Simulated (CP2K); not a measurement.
# CH5AlGeS2 (SMILES [SH][GeH2][Al]1[CH2][S]1) at IPEA1-xTB

Aim: the energy change on altering one bond length of CH5AlGeS2 at IPEA1-xTB, from 2 runs. 

Program for the calculation: CP2K 2026.2.

1 further run of the same task is left out (it didn't finish).

## Step 1: The molecule

CH5AlGeS2 has 10 atoms, charge 0, and is taken as a singlet. SMILES: `[SH][GeH2][Al]1[CH2][S]1`. Geometry: a rough force-field guess. This is one conformer, not always the lowest.

Bond lengths: S1–Ge2 2.160 Å, Ge2–Al3 2.429 Å, Al3–C4 1.953 Å, Al3–S5 2.322 Å, C4–S5 1.805 Å, S1–H6 1.452 Å, Ge2–H7 1.554 Å, Ge2–H8 1.543 Å, C4–H9 1.176 Å, C4–H10 1.074 Å. Some angles: S1–Ge2–Al3 109.1°, Ge2–Al3–C4 144.7°, Ge2–Al3–S5 150.2°, C4–Al3–S5 49.0°, Al3–C4–S5 76.2°, Al3–S5–C4 54.8°, S1–Ge2–H7 110.0°, S1–Ge2–H8 110.9°, Al3–Ge2–H7 109.0°, Al3–Ge2–H8 108.4°.

## Step 2: Energy and gradient at IPEA1-xTB

File calc.inp:

```
&FORCE_EVAL
   METHOD QUICKSTEP
   &DFT
      CHARGE 0
      MULTIPLICITY 1
      &QS
         METHOD XTB
         EPS_DEFAULT 1.0E-10
         &XTB
            GFN_TYPE TBLITE
            &TBLITE
               METHOD IPEA1
            &END
            CHECK_ATOMIC_CHARGES F
         &END
      &END
      # isolated system
      &POISSON
         PERIODIC NONE
         POISSON_SOLVER ANALYTIC
      &END
      # self-consistent field
      &SCF
         SCF_GUESS ATOMIC
         EPS_SCF 1.0E-07
         MAX_SCF 150
         ADDED_MOS 4
         &DIAGONALIZATION
            ALGORITHM STANDARD
         &END
         &MIXING
            METHOD DIRECT_P_MIXING
            ALPHA 0.4
         &END
         &SMEAR ON
            METHOD FERMI_DIRAC
            ELECTRONIC_TEMPERATURE [K] 300
         &END
      &END
      # extra output
      &PRINT
         &MOMENTS
            PERIODIC F
            REFERENCE COM
            MAX_MOMENT 1
         &END
         &MO ON
            ENERGIES T
            OCCUPATION_NUMBERS T
            NDIGITS 6
            &EACH
               QS_SCF 0
            &END
            ADD_LAST NUMERIC
         &END
         &HIRSHFELD OFF
         &END
      &END
   &END
   # structure
   &SUBSYS
      &CELL
         ABC [angstrom] 14.4 15.6 13.5
         PERIODIC NONE
      &END
      &COORD
         SCALED T
         S    0.35548264   0.42384936   0.47378148
         Ge   0.49703125   0.39845833   0.51781852
         Al   0.59198958   0.52295833   0.48026296
         C    0.60296875   0.64707372   0.49545556
         S    0.64082292   0.62789423   0.36992222
         H    0.34771875   0.49965705   0.53557407
         H    0.53535069   0.31986859   0.46007778
         H    0.50310764   0.38090705   0.63007778
         H    0.52967014   0.68013141   0.50004815
         H    0.65228125   0.67197756   0.54775185
      &END
   &END
   # extra output
   &PRINT
      &FORCES ON
      &END
   &END
&END

&GLOBAL
   PROJECT_NAME calc
   RUN_TYPE ENERGY_FORCE
   PRINT_LEVEL MEDIUM
&END
```

The run is started by

```console
$ OMP_NUM_THREADS=1 cp2k.psmp calc.inp > calc.out
```

What it wrote, cut to the lines that bear on the results:

```text
CP2K| version string:                                       CP2K version 2026.2
[...]
 GLOBAL| Method name                                                        CP2K
[...]
 GLOBAL| Run type                                                   ENERGY_FORCE
[...]
                             - Atoms:                                         10
[...]
                             - Spherical basis functions:                     51
[...]
 Number of electrons:                                                         28
[...]
  *** SCF run converged in    16 steps ***
[...]
  Fermi energy:                                                -0.32498710008508
[...]
 TB_DIPOLE| Moment [Debye]         -2.24157429      -0.39099119       2.42637106
 TB_DIPOLE| Derivative [a.u.]       0.00000000       0.00000000       0.00000000
[...]
 ENERGY| Total FORCE_EVAL ( QS ) energy [hartree]            -16.305910944119503
 FORCES| Atomic forces [hartree/bohr]
 FORCES|   Atom     x               y               z               |f|
 FORCES|      1 -1.59043013E-02  4.12925579E-02  2.64303769E-02   5.15420892E-02
 FORCES|      2  3.93848401E-02 -8.92418459E-04 -6.48507484E-03   3.99251579E-02
 FORCES|      3 -3.54963008E-03  1.50414497E-02 -8.72267470E-03   1.77462711E-02
 FORCES|      4 -7.22620086E-02 -3.40593673E-03  4.98836947E-02   8.78736667E-02
 FORCES|      5  4.61357855E-03 -2.82720153E-02 -2.36976070E-02   3.71775273E-02
 FORCES|      6  4.01185718E-03 -4.11416741E-02 -2.93981075E-02   5.07245608E-02
 FORCES|      7 -1.46336747E-02  7.59043927E-03  1.64755948E-02   2.33067464E-02
 FORCES|      8 -1.04673106E-03 -2.59005507E-03 -1.88002770E-02   1.90066948E-02
 FORCES|      9  5.16751592E-02 -8.39908455E-03 -3.50479359E-03   5.24704705E-02
 FORCES|     10  7.71091074E-03  2.07767373E-02 -2.18113178E-03   2.22685494E-02
 FORCES| Sum    -3.10515502E-16 -4.47558657E-16  7.11236625E-17
 FORCES| Total atomic force                                       5.49351621E-16
[...]
```

Wall time 0.95 s (1 thread of Intel Xeon 6975P-C (Granite Rapids), shared host); peak memory 0.19 GiB.

## Step 3: The distorted shape

File run.inp:

```
&GLOBAL
    PROJECT run
    RUN_TYPE ENERGY_FORCE
    PRINT_LEVEL MEDIUM
&END GLOBAL

&FORCE_EVAL
    METHOD Quickstep
    &DFT
        &QS
            METHOD XTB
            EPS_DEFAULT 1.0E-10
            &XTB
                GFN_TYPE TBLITE
                &TBLITE
                    METHOD IPEA1
                &END TBLITE
                CHECK_ATOMIC_CHARGES F
            &END XTB
        &END QS
        &POISSON
            PERIODIC NONE
            POISSON_SOLVER ANALYTIC
        &END POISSON
        &SCF
            SCF_GUESS ATOMIC
            EPS_SCF 1.0E-07
            MAX_SCF 150
            ADDED_MOS 4
            &DIAGONALIZATION
                ALGORITHM STANDARD
            &END DIAGONALIZATION
            &MIXING
                METHOD DIRECT_P_MIXING
                ALPHA 0.4
            &END MIXING
            &SMEAR ON
                METHOD FERMI_DIRAC
                ELECTRONIC_TEMPERATURE [K] 300
            &END SMEAR
        &END SCF
        &PRINT
            &MOMENTS
                PERIODIC F
                REFERENCE COM
                MAX_MOMENT 1
            &END MOMENTS
            &MO ON
                ENERGIES T
                OCCUPATION_NUMBERS T
                NDIGITS 6
                &EACH
                    QS_SCF 0
                &END EACH
                ADD_LAST NUMERIC
            &END MO
            &HIRSHFELD OFF
            &END HIRSHFELD
        &END PRINT
    &END DFT
    &SUBSYS
        &CELL
            ABC 14.3 15.6 13.5
            PERIODIC NONE
        &END CELL
        &COORD
            SCALED T
            S    0.35695388   0.42384936   0.47378148
            Ge   0.49949234   0.39845833   0.51781852
            Al   0.59511472   0.52295833   0.48026296
            C    0.60617066   0.64707372   0.49545556
            S    0.64428955   0.62789423   0.36992222
            H    0.34913570   0.49965705   0.53557407
            H    0.53807976   0.31986859   0.46007778
            H    0.50561122   0.38090705   0.63007778
            H    0.53235948   0.68013141   0.50004815
            H    0.65086430   0.66948821   0.54252437
        &END COORD
    &END SUBSYS
    &PRINT
        &FORCES ON
        &END FORCES
    &END PRINT
&END FORCE_EVAL
```

The run is started by

```console
$ OMP_NUM_THREADS=1 cp2k.psmp run.inp > run.out
```

What it wrote, cut to the lines that bear on the results:

```text
CP2K| version string:                                       CP2K version 2026.2
[...]
 GLOBAL| Method name                                                        CP2K
[...]
 GLOBAL| Run type                                                   ENERGY_FORCE
[...]
                             - Atoms:                                         10
[...]
                             - Spherical basis functions:                     51
[...]
 Number of electrons:                                                         28
[...]
  *** SCF run converged in    16 steps ***
[...]
  Fermi energy:                                                -0.32508193219834
[...]
 TB_DIPOLE| Moment [Debye]         -2.23349811      -0.37831271       2.44603734
 TB_DIPOLE| Derivative [a.u.]       0.00000000       0.00000000       0.00000000
[...]
 ENERGY| Total FORCE_EVAL ( QS ) energy [hartree]            -16.291529801153111
 FORCES| Atomic forces [hartree/bohr]
 FORCES|   Atom     x               y               z               |f|
 FORCES|      1 -1.60345033E-02  4.12685222E-02  2.64240218E-02   5.15599180E-02
 FORCES|      2  3.96212227E-02 -8.12830390E-04 -6.72438673E-03   4.01960117E-02
 FORCES|      3 -4.08469668E-03  1.41627775E-02 -9.02025130E-03   1.72810286E-02
 FORCES|      4 -1.58192836E-01 -4.96022085E-02 -3.41111800E-02   1.69259933E-01
 FORCES|      5  4.25920127E-03 -2.92199587E-02 -2.47362984E-02   3.85205301E-02
 FORCES|      6  4.02335234E-03 -4.11013408E-02 -2.93853398E-02   5.06853606E-02
 FORCES|      7 -1.46994922E-02  7.39227636E-03  1.64767964E-02   2.32853096E-02
 FORCES|      8 -1.06710414E-03 -2.61063394E-03 -1.88057909E-02   1.90160956E-02
 FORCES|      9  4.87497258E-02 -9.38918371E-03 -4.93890990E-03   4.98907343E-02
 FORCES|     10  9.74251297E-02  6.99125800E-02  8.48213388E-02   1.46881191E-01
 FORCES| Sum    -1.38777878E-17 -9.71445147E-17 -1.38777878E-16
 FORCES| Total atomic force                                       1.69967494E-16
[...]
```

Wall time 0.99 s (1 thread of Intel Xeon 6975P-C (Granite Rapids), shared host); peak memory 0.19 GiB.

## Step 4: Summary of results

At IPEA1-xTB:

```
                                                          quantity         value
                                         first shape: total energy  -16.30591 Eh
            first shape: dipole moment (from atomic charges alone)        3.33 D
                                          first shape: HOMO energy      -9.90 eV
                                          first shape: LUMO energy      -7.95 eV
                                        first shape: HOMO–LUMO gap       1.96 eV
                             first shape: largest force on an atom    4.519 eV/Å
                                     distorted shape: total energy  -16.29153 Eh
        distorted shape: dipole moment (from atomic charges alone)        3.33 D
                                      distorted shape: HOMO energy      -9.90 eV
                                      distorted shape: LUMO energy      -7.95 eV
                                    distorted shape: HOMO–LUMO gap       1.95 eV
                         distorted shape: largest force on an atom    8.704 eV/Å
energy change with the C4–H10 bond shortened from 1.074 to 0.967 Å      0.391 eV
```

What this shows: With the C4–H10 bond shortened from 1.074 to 0.967 Å the energy rises by 0.39 eV (9.0 kcal/mol). The first shape isn't relaxed at this level, so the change isn't measured from a minimum. The largest force (first shape) is 4.52 eV/Å: the shape isn't a stationary point for this species at this level. The dipole (first shape) comes from point charges on the atoms alone, without atomic dipoles, so it is partial. The dipole (distorted shape) comes from point charges on the atoms alone, without atomic dipoles, so it is partial.
